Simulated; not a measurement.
# KC4: what a guessed cell relaxes into, part 3 of 4

The task: take a trial cell of KC4 to zero force and stress.

DFT PBE, scalar-relativistic, plane waves, PAW. Earlier steps stand in the parts before.

### 6 Final relaxation

The end of the coarse run is made exact in the group found at a tolerance of 0.06 Å and reduced to its primitive cell.

Input file input.yaml:

```yaml
crystal:
  lattice:
    - [3.9548800044, 0.0, 0.0]
    - [-1.9774400022, 3.4250265528, 0.0]
    - [0.0, 0.0, 8.2042791046]
  atoms:
    - { symbol: K, position: [0.3333333333, 0.6666666667, 0.0] }
    - { symbol: K, position: [0.6666666667, 0.3333333333, 0.0] }
    - { symbol: C, position: [0.5, 0.0, 0.6868188965] }
    - { symbol: C, position: [0.0, 0.5, 0.6868188965] }
    - { symbol: C, position: [0.5, 0.5, 0.6868188965] }
    - { symbol: C, position: [0.5, 0.0, 0.3131811035] }
    - { symbol: C, position: [0.0, 0.5, 0.3131811035] }
    - { symbol: C, position: [0.5, 0.5, 0.3131811035] }
    - { symbol: C, position: [0.0, 0.0, 0.413638941] }
    - { symbol: C, position: [0.0, 0.0, 0.586361059] }
basis:
  ecutwfc: 420
kpoints:
  mp_grid: { grid: [12, 12, 6] }
hamiltonian:
  xc: pbe
scf:
  occupations: { method: gaussian, width: 0.1 }
output:
  forces: true
  stress: true
  eigenvalues: true
  write_density: true
  write_potential: true
  elf: true
  volumetric_format: npy
relax:
  adjacent_minimum: "off"
  f_tol: 0.01
  max_steps: 80
  cell: { stress_tol: 0.05 }
```

Command:

```bash
dft run input.yaml --threads 1 --pin off --max-ram 2560MiB --backend cpu --events-out ev --progress --plain --runs-dir out
```

The log of the run:

```text
Warning: RAYON_NUM_THREADS=1 ignored (pool sized by the plan → 1); use --threads N
Engine: dft, x86_64-unknown-linux-gnu
Pseudopotentials: kind: paw
Pseudopotential: K, paw, valence charge 9, recommended cutoff 420 eV (normal), K.paw
Pseudopotential: C, paw, valence charge 4, recommended cutoff 420 eV (normal), C.paw
Functional definition: PBE
  parameter kappa = 0.804
  parameter beta = 0.06672455060314922
  exchange = pbe_x(kappa = kappa, mu = beta*pi^2/3)
  correlation = pbe_c(beta = beta)
Crystal: 10 atoms, lattice volume = 111.132 Å³
Basis set: ecut = 420 eV, 2199 PW (Γ), exchange–correlation on 54×54×120 points (8 copies of the dense FFT grid, shifted against one another)
Bands: 35, of which v1, the nominal top of the filled ones, is band 25 counted from 1 (24 counted from 0)
Symmetry: 24 space group operations
Space group: P6/mmm (ITA 191), of the structure as read, at distance tolerance 4.8e-5 Å
k-points: 76 of 864
Non-local potential: K, projectors of the file, l = 0: 3, l = 1: 2, l = 2: 2
Non-local potential: C, projectors of the file, l = 0: 2, l = 1: 2, l = 2: 1
PAW form: soft (Blöchl's): semilocal exchange-correlation on the pseudo side does not see the compensation charge
PAW one-centre angular grid: K, 110 points (default); XC on 64 Gauss nodes
PAW one-centre angular grid: C, 110 points (default); XC on 64 Gauss nodes
Initial density: superposition of atomic densities (neutral atoms: chi_scale 0, normalization atom), corrected by the library's trained network
Initial wavefunctions: pseudopotential atomic-orbital guess
Functional: x = pbe(κ = 0.804, μ = 0.2195149727645171), c = pbe(β = 0.06672455060314922)
SCF iter   1: F=—  HF=-5049.211490 eV  |F-HF|=—  |Δ(HF+E_count)|=         —  Δρ=2.83e-2  dr2=6.86e0  ethr=1.77e-3  ⟨swp⟩=10.1  Hψ=14742  notcnv=0  defer=10
preconditioner: auto → Kerker (q_TF=auto, 2.388 Å⁻¹)  [metal: Δε(μ)=0.010 eV  Ē_g=11.318 eV  σ=0.100 eV  W_gap=0.06  n_scr=24 (ndim 8)  ℏωp=23.9 eV  f_vac=0.001  D(μ)=5.82/eV (n_scr^D=50)]
SCF iter   2: F=—  HF=-5048.763111 eV  |F-HF|=—  |Δ(HF+E_count)|=   4.48e-1  Δρ=1.16e-2  dr2=1.47e0  ethr=1.77e-3  ⟨swp⟩=2.0  Hψ=3737  notcnv=0  defer=218
SCF iter   3: F=—  HF=-5048.622485 eV  |F-HF|=—  |Δ(HF+E_count)|=   1.41e-1  Δρ=3.48e-3  dr2=1.20e-1  ethr=1.77e-3  ⟨swp⟩=2.0  Hψ=3118  notcnv=0  defer=218
SCF iter   4: F=—  HF=-5048.611691 eV  |F-HF|=—  |Δ(HF+E_count)|=   1.08e-2  Δρ=1.31e-3  dr2=5.99e-3  ethr=2.40e-4  ⟨swp⟩=2.0  Hψ=3200  notcnv=0  defer=232
SCF iter   5: F=—  HF=-5048.611363 eV  |F-HF|=—  |Δ(HF+E_count)|=   3.28e-4  Δρ=3.94e-4  dr2=5.53e-4  ethr=1.20e-5  ⟨swp⟩=1.8  Hψ=2620  notcnv=0  defer=232
SCF iter   6: F=—  HF=-5048.611382 eV  |F-HF|=—  |Δ(HF+E_count)|=   1.92e-5  Δρ=1.01e-4  dr2=4.29e-5  ethr=1.11e-6  ⟨swp⟩=2.2  Hψ=2904  notcnv=0  defer=232
SCF iter   7: F=—  HF=-5048.610934 eV  |F-HF|=—  |Δ(HF+E_count)|=   4.48e-4  Δρ=3.02e-5  dr2=5.65e-6  ethr=8.58e-8  ⟨swp⟩=2.4  Hψ=4468  notcnv=0  defer=232
SCF iter   8: F=—  HF=-5048.610934 eV  |F-HF|=—  |Δ(HF+E_count)|=   2.88e-7  Δρ=8.90e-6  dr2=4.77e-7  ethr=1.13e-8  ⟨swp⟩=1.7  Hψ=2528  notcnv=0  defer=232
SCF iter   9: F=-5048.610934 eV  HF=-5048.610934 eV  |F-HF|=2.27e-8  |Δ(HF+E_count)|=   4.50e-9  Δρ=2.55e-6  dr2=3.55e-8  ethr=2.00e-10  ⟨swp⟩=15.2  Hψ=18560  notcnv=0
SCF 1 converged in 9 iterations: F = -5048.610934 eV  dr2 = 3.55e-8
relax step   1: F+E_penalty+E_count = -5048.61093377 eV  Δ(F+E_penalty+E_count) = +0.000e0 eV  max|allowed force component| = 9.929e-2 eV/Å  Δτ_max = 0.0000 Å  P = +0.270 GPa  Ω = 111.132 Å³  (9 SCF iters, dr2 threshold 1.00e-7 eV, accepted)
Crystal: 10 atoms, lattice volume = 111.843 Å³
Initial density: handed on by an earlier stage of this run
Initial wavefunctions: those handed on with the density
iter 1 solved again at ethr=3.34e-5 eV; its pass at ethr=3.10e-3 eV (dr2=1.67e-2 eV) is discarded
SCF iter   1: F=—  HF=-5048.620220 eV  |F-HF|=—  |Δ(HF+E_count)|=         —  Δρ=3.68e-3  dr2=1.68e-2  ethr=3.34e-5  ⟨swp⟩=1.4  Hψ=12153  notcnv=0
preconditioner: auto → Kerker (q_TF=auto, 2.386 Å⁻¹)  [metal: Δε(μ)=0.013 eV  Ē_g=11.233 eV  σ=0.100 eV  W_gap=0.08  n_scr=36 (ndim 8)  ℏωp=23.8 eV  f_vac=0.000  D(μ)=3.11/eV (n_scr^D=22)]
SCF iter   2: F=—  HF=-5048.618818 eV  |F-HF|=—  |Δ(HF+E_count)|=   1.40e-3  Δρ=1.93e-3  dr2=5.70e-3  ethr=3.34e-5  ⟨swp⟩=1.0  Hψ=2660  notcnv=0
SCF iter   3: F=—  HF=-5048.618278 eV  |F-HF|=—  |Δ(HF+E_count)|=   5.40e-4  Δρ=2.86e-4  dr2=1.66e-4  ethr=1.14e-5  ⟨swp⟩=2.0  Hψ=2984  notcnv=0
SCF iter   4: F=—  HF=-5048.617839 eV  |F-HF|=—  |Δ(HF+E_count)|=   4.39e-4  Δρ=1.07e-4  dr2=2.78e-5  ethr=3.33e-7  ⟨swp⟩=2.5  Hψ=4370  notcnv=0
SCF iter   5: F=—  HF=-5048.617848 eV  |F-HF|=—  |Δ(HF+E_count)|=   8.77e-6  Δρ=3.29e-5  dr2=6.47e-6  ethr=5.55e-8  ⟨swp⟩=2.3  Hψ=4449  notcnv=0
SCF iter   6: F=-5048.617848 eV  HF=-5048.617848 eV  |F-HF|=3.47e-7  |Δ(HF+E_count)|=   6.06e-8  Δρ=1.00e-5  dr2=5.18e-7  ethr=1.23e-9  ⟨swp⟩=9.6  Hψ=18163  notcnv=0
SCF 2 converged in 6 iterations: F = -5048.617848 eV  dr2 = 5.18e-7
relax step   2: F+E_penalty+E_count = -5048.61784756 eV  Δ(F+E_penalty+E_count) = -6.914e-3 eV  max|allowed force component| = 1.432e-1 eV/Å  Δτ_max = 0.0370 Å  P = -0.173 GPa  Ω = 111.843 Å³  energy of the carried Pulay correction = -1.262e-3 eV  (6 SCF iters, dr2 threshold 6.16e-7 eV, accepted)
Crystal: 10 atoms, lattice volume = 111.149 Å³
Basis set: ecut = 420 eV, 2187 PW (Γ), exchange–correlation on 54×54×120 points (8 copies of the dense FFT grid, shifted against one another)
iter 1 solved again at ethr=2.31e-5 eV; its pass at ethr=3.10e-3 eV (dr2=1.16e-2 eV) is discarded
SCF iter   1: F=—  HF=-5048.629624 eV  |F-HF|=—  |Δ(HF+E_count)|=         —  Δρ=2.30e-3  dr2=1.17e-2  ethr=2.31e-5  ⟨swp⟩=1.2  Hψ=14058  notcnv=0
preconditioner: auto → Kerker (q_TF=auto, 2.388 Å⁻¹)  [metal: Δε(μ)=0.007 eV  Ē_g=11.243 eV  σ=0.100 eV  W_gap=0.04  n_scr=24 (ndim 8)  ℏωp=23.9 eV  f_vac=0.000  D(μ)=2.99/eV (n_scr^D=22)]
SCF iter   2: F=—  HF=-5048.628146 eV  |F-HF|=—  |Δ(HF+E_count)|=   1.48e-3  Δρ=1.07e-3  dr2=3.16e-3  ethr=2.31e-5  ⟨swp⟩=1.0  Hψ=2660  notcnv=0
SCF iter   3: F=—  HF=-5048.627583 eV  |F-HF|=—  |Δ(HF+E_count)|=   5.63e-4  Δρ=2.52e-4  dr2=1.41e-4  ethr=6.32e-6  ⟨swp⟩=1.7  Hψ=2849  notcnv=0
SCF iter   4: F=—  HF=-5048.627109 eV  |F-HF|=—  |Δ(HF+E_count)|=   4.74e-4  Δρ=7.89e-5  dr2=1.87e-5  ethr=2.82e-7  ⟨swp⟩=2.9  Hψ=4629  notcnv=0
SCF iter   5: F=—  HF=-5048.627112 eV  |F-HF|=—  |Δ(HF+E_count)|=   2.82e-6  Δρ=2.55e-5  dr2=2.53e-6  ethr=3.73e-8  ⟨swp⟩=2.2  Hψ=3511  notcnv=0
SCF iter   6: F=-5048.627112 eV  HF=-5048.627112 eV  |F-HF|=3.02e-7  |Δ(HF+E_count)|=   1.25e-7  Δρ=7.24e-6  dr2=3.94e-7  ethr=2.00e-9  ⟨swp⟩=10.9  Hψ=18566  notcnv=0
SCF 3 converged in 6 iterations: F = -5048.627112 eV  dr2 = 3.94e-7
relax step   3: F+E_penalty+E_count = -5048.62711192 eV  Δ(F+E_penalty+E_count) = -9.264e-3 eV  max|allowed force component| = 1.530e-1 eV/Å  Δτ_max = 0.0072 Å  P = +0.171 GPa  Ω = 111.149 Å³  energy of the carried Pulay correction = -3.055e-5 eV  (6 SCF iters, dr2 threshold 1.00e-6 eV, accepted)
Crystal: 10 atoms, lattice volume = 111.688 Å³
iter 1 solved again at ethr=3.14e-5 eV; its pass at ethr=3.10e-3 eV (dr2=1.57e-2 eV) is discarded
SCF iter   1: F=—  HF=-5048.629612 eV  |F-HF|=—  |Δ(HF+E_count)|=         —  Δρ=2.01e-3  dr2=1.60e-2  ethr=3.14e-5  ⟨swp⟩=2.4  Hψ=13273  notcnv=0
preconditioner: auto → Kerker (q_TF=auto, 2.386 Å⁻¹)  [metal: Δε(μ)=0.015 eV  Ē_g=11.207 eV  σ=0.100 eV  W_gap=0.09  n_scr=24 (ndim 8)  ℏωp=23.8 eV  f_vac=0.000  D(μ)=3.32/eV (n_scr^D=22)]
SCF iter   2: F=—  HF=-5048.628016 eV  |F-HF|=—  |Δ(HF+E_count)|=   1.60e-3  Δρ=1.11e-3  dr2=6.86e-3  ethr=3.14e-5  ⟨swp⟩=1.0  Hψ=2660  notcnv=0
SCF iter   3: F=—  HF=-5048.626843 eV  |F-HF|=—  |Δ(HF+E_count)|=   1.17e-3  Δρ=2.55e-4  dr2=3.11e-4  ethr=1.37e-5  ⟨swp⟩=1.8  Hψ=2785  notcnv=0
SCF iter   4: F=—  HF=-5048.626319 eV  |F-HF|=—  |Δ(HF+E_count)|=   5.24e-4  Δρ=5.73e-5  dr2=6.44e-6  ethr=6.22e-7  ⟨swp⟩=2.1  Hψ=3148  notcnv=0
iter 5 did not close the SCF: its close was put off for the readings that it lacked (scf_convergence_deferred on its scf_iter line)
SCF iter   5: F=-5048.626320 eV  HF=-5048.626320 eV  |F-HF|=1.54e-8  |Δ(HF+E_count)|=   7.50e-7  Δρ=1.48e-5  dr2=4.21e-7  ethr=1.29e-8  ⟨swp⟩=2.1  Hψ=3689  notcnv=0
SCF iter   6: F=-5048.626320 eV  HF=-5048.626320 eV  |F-HF|=1.12e-9  |Δ(HF+E_count)|=   1.20e-7  Δρ=3.74e-6  dr2=2.40e-8  ethr=8.42e-10  ⟨swp⟩=8.3  Hψ=17752  notcnv=0
SCF 4 converged in 6 iterations: F = -5048.626320 eV  dr2 = 2.40e-8
relax step   4: F+E_penalty+E_count = -5048.62631992 eV  Δ(F+E_penalty+E_count) = +7.920e-4 eV  max|allowed force component| = 2.019e-1 eV/Å  Δτ_max = 0.0090 Å  P = -0.584 GPa  Ω = 111.688 Å³  energy of the carried Pulay correction = -9.879e-4 eV  (6 SCF iters, dr2 threshold 1.00e-6 eV, accepted)
Crystal: 10 atoms, lattice volume = 111.063 Å³
iter 1 solved again at ethr=1.86e-5 eV; its pass at ethr=3.10e-3 eV (dr2=9.32e-3 eV) is discarded
SCF iter   1: F=—  HF=-5048.630970 eV  |F-HF|=—  |Δ(HF+E_count)|=         —  Δρ=1.25e-3  dr2=9.34e-3  ethr=1.86e-5  ⟨swp⟩=1.4  Hψ=11473  notcnv=0
preconditioner: auto → Kerker (q_TF=auto, 2.388 Å⁻¹)  [metal: Δε(μ)=0.019 eV  Ē_g=11.239 eV  σ=0.100 eV  W_gap=0.11  n_scr=24 (ndim 8)  ℏωp=23.9 eV  f_vac=0.000  D(μ)=3.08/eV (n_scr^D=22)]
SCF iter   2: F=—  HF=-5048.630109 eV  |F-HF|=—  |Δ(HF+E_count)|=   8.60e-4  Δρ=6.24e-4  dr2=3.58e-3  ethr=1.86e-5  ⟨swp⟩=1.0  Hψ=2660  notcnv=0
SCF iter   3: F=—  HF=-5048.629598 eV  |F-HF|=—  |Δ(HF+E_count)|=   5.11e-4  Δρ=2.00e-4  dr2=1.36e-4  ethr=7.17e-6  ⟨swp⟩=1.6  Hψ=2755  notcnv=0
SCF iter   4: F=—  HF=-5048.629105 eV  |F-HF|=—  |Δ(HF+E_count)|=   4.93e-4  Δρ=5.90e-5  dr2=5.31e-6  ethr=2.72e-7  ⟨swp⟩=2.0  Hψ=3294  notcnv=0
iter 5 did not close the SCF: its close was put off for the readings that it lacked (scf_convergence_deferred on its scf_iter line)
SCF iter   5: F=-5048.629106 eV  HF=-5048.629106 eV  |F-HF|=1.92e-7  |Δ(HF+E_count)|=   1.20e-6  Δρ=2.06e-5  dr2=8.78e-7  ethr=1.06e-8  ⟨swp⟩=2.4  Hψ=3888  notcnv=0
SCF iter   6: F=-5048.629106 eV  HF=-5048.629106 eV  |F-HF|=2.65e-8  |Δ(HF+E_count)|=   3.62e-7  Δρ=6.46e-6  dr2=1.37e-7  ethr=1.76e-9  ⟨swp⟩=7.7  Hψ=17539  notcnv=0
SCF 5 converged in 6 iterations: F = -5048.629106 eV  dr2 = 1.37e-7
relax step   5: F+E_penalty+E_count = -5048.62910629 eV  Δ(F+E_penalty+E_count) = -2.786e-3 eV  max|allowed force component| = 4.418e-3 eV/Å  Δτ_max = 0.0017 Å  P = +0.005 GPa  Ω = 111.063 Å³  energy of the carried Pulay correction = +1.226e-4 eV  (6 SCF iters, dr2 threshold 1.00e-6 eV, accepted)
Initial wavefunctions: pseudopotential atomic-orbital guess (no wavefunctions were taken with the density)
iter 1 solved again at ethr=6.73e-6 eV; its pass at ethr=3.10e-3 eV (dr2=3.37e-3 eV) is discarded
SCF iter   1: F=—  HF=-5048.628784 eV  |F-HF|=—  |Δ(HF+E_count)|=         —  Δρ=4.87e-5  dr2=4.78e-7  ethr=6.73e-6  ⟨swp⟩=2.1  Hψ=18606  notcnv=0
eigensolver tolerance schedule: the retry pair's looser diagonalisation over-reported the residual by 7034.92 of it (diagonalisation noise at an unbounded share of the residual, at the tolerance the schedule requests for it); recorded, not acted on — ethr = c·dr2/N_el stays at c = 1.0e-1
preconditioner: auto → Kerker (q_TF=auto, 2.388 Å⁻¹)  [metal: Δε(μ)=0.017 eV  Ē_g=11.235 eV  σ=0.100 eV  W_gap=0.10  n_scr=24 (ndim 8)  ℏωp=23.9 eV  f_vac=0.000  D(μ)=3.09/eV (n_scr^D=22)]
SCF iter   2: F=—  HF=-5048.628308 eV  |F-HF|=—  |Δ(HF+E_count)|=   4.76e-4  Δρ=2.63e-5  dr2=1.48e-7  ethr=9.57e-10  ⟨swp⟩=3.1  Hψ=6100  notcnv=0
SCF iter   3: F=—  HF=-5048.628309 eV  |F-HF|=—  |Δ(HF+E_count)|=   7.46e-7  Δρ=3.81e-6  dr2=3.25e-8  ethr=2.96e-10  ⟨swp⟩=2.0  Hψ=4207  notcnv=0
SCF iter   4: F=—  HF=-5048.628309 eV  |F-HF|=—  |Δ(HF+E_count)|=   4.61e-9  Δρ=2.61e-6  dr2=1.68e-8  ethr=6.51e-11  ⟨swp⟩=1.1  Hψ=2671  notcnv=0
SCF iter   5: F=—  HF=-5048.628309 eV  |F-HF|=—  |Δ(HF+E_count)|=   3.28e-9  Δρ=5.37e-7  dr2=5.29e-10  ethr=3.36e-11  ⟨swp⟩=2.1  Hψ=4433  notcnv=0
SCF iter   6: F=-5048.628309 eV  HF=-5048.628309 eV  |F-HF|=3.73e-11  |Δ(HF+E_count)|=  4.73e-11  Δρ=1.20e-7  dr2=5.96e-11  ethr=1.00e-12  ⟨swp⟩=7.6  Hψ=12546  notcnv=0
SCF 6 converged in 6 iterations: F = -5048.628309 eV  dr2 = 5.96e-11
relax step   6: F+E_penalty+E_count = -5048.62830915 eV  Δ(F+E_penalty+E_count) = +7.971e-4 eV  max|allowed force component| = 5.736e-3 eV/Å  Δτ_max = 0.0000 Å  P = -0.013 GPa  Ω = 111.063 Å³  stress off target by 2.83e-2 GPa  SCF on the basis re-selected at this cell (its energy is not comparable with the rows above)  (6 SCF iters)
basis re-selected at this cell: Δ(F+E_penalty+E_count) = +7.971e-4 eV, ΔP = -0.018 GPa vs the last step (what re-selecting the basis moved, of the pressure what is left beyond the Pulay correction that the steps carried, after the strain that the cell walked since its last selection, with what the two solves' SCF thresholds leave and, on support functions, any second-order correction that the steps lacked; it is no measure of the basis error at this ecutwfc). This SCF's stress stands 2.83e-2 GPa from its target on what of the cell is left free (relax.cell.stress_tol is 5.00e-2 GPa) and its largest allowed force component is 5.74e-3 eV/Å (relax.f_tol is 1.00e-2 eV/Å): within both
SCF converged after 6 iterations
Free energy (F): -5048.628309 eV
Harris-Foulkes:  -5048.628309 eV  (|F-HF|=3.73e-11)
Internal energy: -5048.612864 eV  (E = F + TS)
E sigma→0 (E₀):  -5048.620586 eV
Entropy (-TS):   -0.015445 eV (-1.545 meV/atom)
Fermi energy:    8.689667 eV
--- Per-component energies (eV) ---
  E_band       = -108.626170
  E_kinetic    = 1151.564407
  E_local      = -1555.638146  (includes V_loc(G=0)·N_el)
  E_nonlocal   = 248.809204
  E_hartree    = 465.256093
  E_xc         = -640.481017
  E_vxc        = -787.607181  (∫ρ·V_xc dr)
  E_paw        = -2345.740555  (= ΣΔE_a)
  E_vpaw       = -96.266710  (= ΣTr[D̂ρ^β])
  E_aug_tail   = 0.000013  (compensation charges beyond the density's cutoff)
  E_ewald      = -2372.382863
  E_smearing   = -0.015445  (= −TS)
  E_closure    = 0.000000  (closes the sum)
  Σ components = -5048.628309   (vs F -5048.628309, Δ=0.00e0)
--- Forces (eV/Å), atoms counted from 1 ---
  atom   1  K      0.00000000     0.00000000     0.00000000
  atom   2  K      0.00000000    -0.00000000     0.00000000
  atom   3  C      0.00000000     0.00000000     0.00029774
  atom   4  C      0.00000000    -0.00000000     0.00029774
  atom   5  C      0.00000000     0.00000000     0.00029774
  atom   6  C     -0.00000000     0.00000000    -0.00029774
  atom   7  C      0.00000000     0.00000000    -0.00029774
  atom   8  C     -0.00000000     0.00000000    -0.00029774
  atom   9  C      0.00000000     0.00000000     0.00573637
  atom  10  C      0.00000000     0.00000000    -0.00573637
  max |Σ_I F_I| component: 1.11e-16 eV/Å
--- Stress (GPa, compression-positive) ---
       -0.028309      -0.000000       0.000000
       -0.000000      -0.028309       0.000000
        0.000000       0.000000       0.016775
  P = ⅓ Tr σ = -0.0133 GPa (-0.133 kbar)
--- Band table (eV; the first three rows and the last of 76) ---
  k-point 0: bands = ["-25.0462", "-22.1793", "-9.5054", "-9.5054", "-8.2982", "-8.2361", "-6.0227", "-5.7401", "-5.4925", "-5.4925", "-3.4443", "1.4676", "1.8300", "1.9289", "1.9289", "2.7601", "2.7601", "3.2206", "3.2206", "3.5432", "3.5432", "3.6851", "4.0086", "6.6238", "6.6296", "9.6974", "9.6974", "9.7923", "10.1735", "10.1735", "10.1792", "10.1792", "14.3024", "14.3024", "14.4607"]
  k-point 1: bands = ["-25.0462", "-22.1793", "-9.5054", "-9.5054", "-8.4897", "-7.9820", "-6.1338", "-5.7402", "-5.4925", "-5.4925", "-3.3799", "1.4854", "1.8105", "1.9268", "1.9268", "2.7408", "2.7408", "3.2466", "3.2466", "3.5118", "3.5473", "3.5473", "4.2149", "6.5021", "6.6478", "9.4618", "9.4618", "9.8426", "10.1635", "10.1635", "10.4625", "10.4625", "14.1446", "14.1446", "14.5369"]
  k-point 2: bands = ["-25.0462", "-22.1793", "-9.5054", "-9.5054", "-8.6270", "-7.6880", "-6.3794", "-5.7403", "-5.4924", "-5.4924", "-3.2590", "1.5300", "1.7627", "1.9226", "1.9226", "2.7070", "2.7070", "3.2940", "3.2940", "3.3184", "3.5553", "3.5553", "4.4927", "6.2615", "6.6722", "9.2024", "9.2024", "9.9299", "10.1435", "10.1435", "10.8270", "10.8270", "14.0104", "14.0104", "14.3735"]
  k-point 75: bands = ["-23.7875", "-23.7875", "-10.3009", "-7.2179", "-7.2179", "-6.9989", "-6.9989", "-6.4140", "-4.1454", "-4.1106", "-4.1106", "-3.6091", "-3.6091", "-2.1849", "0.3469", "4.0753", "4.0753", "5.9414", "6.2030", "6.2030", "6.3861", "6.3861", "6.7125", "7.2703", "7.2703", "8.2220", "8.2749", "10.4737", "10.9343", "10.9343", "12.6535", "12.6798", "12.9753", "13.4484", "13.4484"]
--- Relaxed structure (5 steps of the walk, 5 accepted, 1 SCFs on fresh bases) ---
  F+E_penalty+E_count = -5048.62830915 eV   max|allowed force component| = 5.736e-3 eV/Å   (the final SCF, on the basis selected at the relaxed cell)
  cell:  # Å, volume = 111.0628 Å³
    - [3.978895162429557, 0.0, 0.0]
    - [-1.9894475812147785, 3.4458242896590066, 0.0]
    - [0.0, 0.0, 8.100520149160596]
  atoms:
    - { symbol: K, position: [0.33333333333333337, 0.6666666666666669, 1.4536589681174693e-19] }
    - { symbol: K, position: [0.666666666666667, 0.33333333333333337, 1.4536589681174693e-19] }
    - { symbol: C, position: [0.5000000000000001, -1.224197803578613e-35, 0.6807722332383543] }
    - { symbol: C, position: [0.0, 0.5000000000000001, 0.6807722332383543] }
    - { symbol: C, position: [0.5000000000000001, 0.5000000000000001, 0.6807722332383543] }
    - { symbol: C, position: [0.5000000000000001, 8.381947640770317e-35, 0.31922776676164577] }
    - { symbol: C, position: [0.0, 0.5000000000000001, 0.31922776676164577] }
    - { symbol: C, position: [0.5000000000000001, 0.5000000000000001, 0.31922776676164577] }
    - { symbol: C, position: [4.61822638845293e-35, 8.323373583182825e-35, 0.412310106501143] }
    - { symbol: C, position: [-6.527515297591262e-35, -1.1533231938977464e-34, 0.5876898934988568] }
```

Run time: 54 s. Hardware: 1 thread of Intel Xeon 6975P-C (Granite Rapids), shared host; peak memory 0.53 GiB.

The steps of the relaxation:

```
step  energy from step 1 (eV/cell)  largest force component (eV/Å)  pressure (GPa)  volume (Å³)
   1                        0.0000                          0.0993            0.27       111.13
   2                       -0.0069                          0.1432           -0.17       111.84
   3                       -0.0162                          0.1530            0.17       111.15
   4                       -0.0154                          0.2019           -0.58       111.69
   5                       -0.0182                          0.0044            0.00       111.06
   6                       -0.0174                          0.0057           -0.01       111.06
```

Step 1 is the start. Step 6 repeats the geometry before it on a plane-wave basis chosen anew for that cell, so its energy need not be comparable with the rows above.

|  | before | after | change |
| --- | --- | --- | --- |
| a (Å) | 3.955 | 3.979 | +0.6 % |
| b (Å) | 3.955 | 3.979 | +0.6 % |
| c (Å) | 8.204 | 8.101 | -1.3 % |
| volume (Å³/atom) | 11.11 | 11.11 | -0.1 % |
| shortest distance (Å) | 1.417 | 1.421 | +0.3 % |
| space group (0.01 Å) | P6/mmm | P6/mmm | same |

The run keeps the 24 symmetry operations of the start, so it could not have lowered the symmetry.

Density in a lattice plane of the grid's cell (edges 3.98 and 8.10 Å, at 0.000 of the third edge), which holds C.

Ten even steps from '0' (0.03 e/Å³) to '9' (2.07 e/Å³):
```
000000100000
000000000000
000000000000
000001110000
000024642000
111136763111
642136763124
763113431136
973100100137
962000000026
973100100137
763113431136
642136763124
111136763111
000024642000
000001110000
000000000000
000000000000
000000100000
000001110000
```
Columns run along the first of these edges and rows up along the second, over one cell in 12 and 20 even steps from the bottom left corner. Atoms in the plane (fractional): C at (0.50, 0.68), C at (0.50, 0.32), C at (0.00, 0.41), C at (1.00, 0.59).

ELF in the same plane.

Ten even steps from '0' (0.03) to '9' (0.93):
```
100000000000
000000000000
000012221000
000268986200
110279997201
763375257336
886476367468
147458885474
566324542366
996200000269
566324542366
147458885474
886476367468
763375257336
110279997201
000268986200
000012221000
000000000000
100000000000
100000000000
```
Columns run along the first of these edges and rows up along the second, over one cell in 12 and 20 even steps from the bottom left corner. Atoms in the plane (fractional): C at (0.50, 0.68), C at (0.50, 0.32), C at (0.00, 0.41), C at (1.00, 0.59).

Both are smooth fields of the valence electrons: close to the nuclei they are not physical.

Maxima of ELF outside the ion cores: 0.94 in the shell around C, 0.8 Å from C; 0.93 on the C–C line, 0.6 Å from C; 0.86 beside C, off the lines to its neighbours, 0.6 Å from C.

(Continued in part 4 of 4.)
